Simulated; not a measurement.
A first try at energies of removing a hydrogen of CH₆AlClSSi, SMILES C[SiH](Cl)[S][AlH2], using the Python package of the program (0.2.0).

`bde.py`
```python
"""X-H bond energies of CH6AlClSSi without relaxation."""

import dft as az


def energy_of(molecule, charge=0, unpaired=0):
    calc = molecule.calculation().basis("def2-SVP").correlation("MP2")
    if charge:
        calc = calc.charge(charge)
    if unpaired:
        calc = calc.spin("collinear", total=unpaired)
    return calc.run(threads=1).report["free_energy_ev"]

GEOMETRY = """
C    -1.10080    0.62740   -0.88910
Si    0.66260    0.77620   -0.47490
Cl    1.37340    2.63380   -1.12020
S     1.00630    0.61650    1.64840
Al    0.50150   -1.62890    1.64310
H    -1.27900    0.82060   -1.99590
H    -1.51970   -0.31650   -0.59680
H    -1.66340    1.48730   -0.37040
H     1.40740   -0.27080   -1.12640
H     1.69090   -2.66410    1.46970
H    -1.01360   -2.13850    1.83320
"""

def without(molecule, index):
    rest = az.Crystal.molecule()
    for i, site in enumerate(molecule.cartesian_sites):
        if i != index:
            rest = rest.atom(site.symbol, site.position_ang)
    return rest


def main() -> None:
    molecule = az.Crystal.molecule()
    for line in GEOMETRY.strip().splitlines():
        symbol, *xyz = line.split()
        molecule = molecule.atom(symbol, [float(v) for v in xyz])

    whole = energy_of(molecule, 0)
    hydrogen = energy_of(az.Crystal.molecule().atom("H", (0, 0, 0)), 0, 1)
    print(f"E(molecule) = {whole:.5f} eV, E(H) = {hydrogen:.5f} eV")
    for index in [7, 8, 10]:
        radical = energy_of(without(molecule, index), 0, 1)
        print(f"H{index}: homolysis {(radical + hydrogen - whole):.3f} eV")
        anion = energy_of(without(molecule, index), -1)
        print(f"H{index}: loss of a proton {(anion - whole):.3f} eV")


if __name__ == "__main__":
    main()
```

```console
$ python bde.py
Traceback (most recent call last):
  File "bde.py", line 53, in <module>
    main()
    ~~~~^^
  File "bde.py", line 42, in main
    whole = energy_of(molecule, 0)
  File "bde.py", line 7, in energy_of
    calc = molecule.calculation().basis("def2-SVP").correlation("MP2")
           ~~~~~~~~~~~~~~~~~~~~~~~~~~~~^^^^^^^^^^^^
  ...
dft.errors.InputError: .basis: cutoff (an energy: a number in eV, or e.g. 30 * az.Ry) is a number, got 'def2-SVP'
$ echo $?
1
```
(Library frames cut from the traceback.)

Find the fault and give the corrected script.

The fault: the basis name must go under gaussian=. The correction:

```diff
--- before
+++ after
@@ -6,3 +6,3 @@
 def energy_of(molecule, charge=0, unpaired=0):
-    calc = molecule.calculation().basis("def2-SVP").correlation("MP2")
+    calc = molecule.calculation().basis(gaussian="def2-SVP").correlation("MP2")
     if charge:
```

After the fix:

```console
$ python bde.py
E(molecule) = -38897.39652 eV, E(H) = -13.58606 eV
H7: homolysis 4.785 eV
H7: loss of a proton 17.350 eV
H8: homolysis 3.834 eV
H8: loss of a proton 16.763 eV
H10: homolysis 3.498 eV
H10: loss of a proton 16.394 eV
```

Caveats:
- Total energies depend on the basis set; only differences at equal settings carry meaning.
- The geometry is a force-field or estimated start, not a minimum of this method, and the basis set is short of its limit. All parts are taken at fixed geometry, without zero-point energy.
- Anions want diffuse functions, which this basis lacks.
- It ran for 28 s on 1 thread of Arm Neoverse V1 (shared host), peak memory 0.36 GiB.
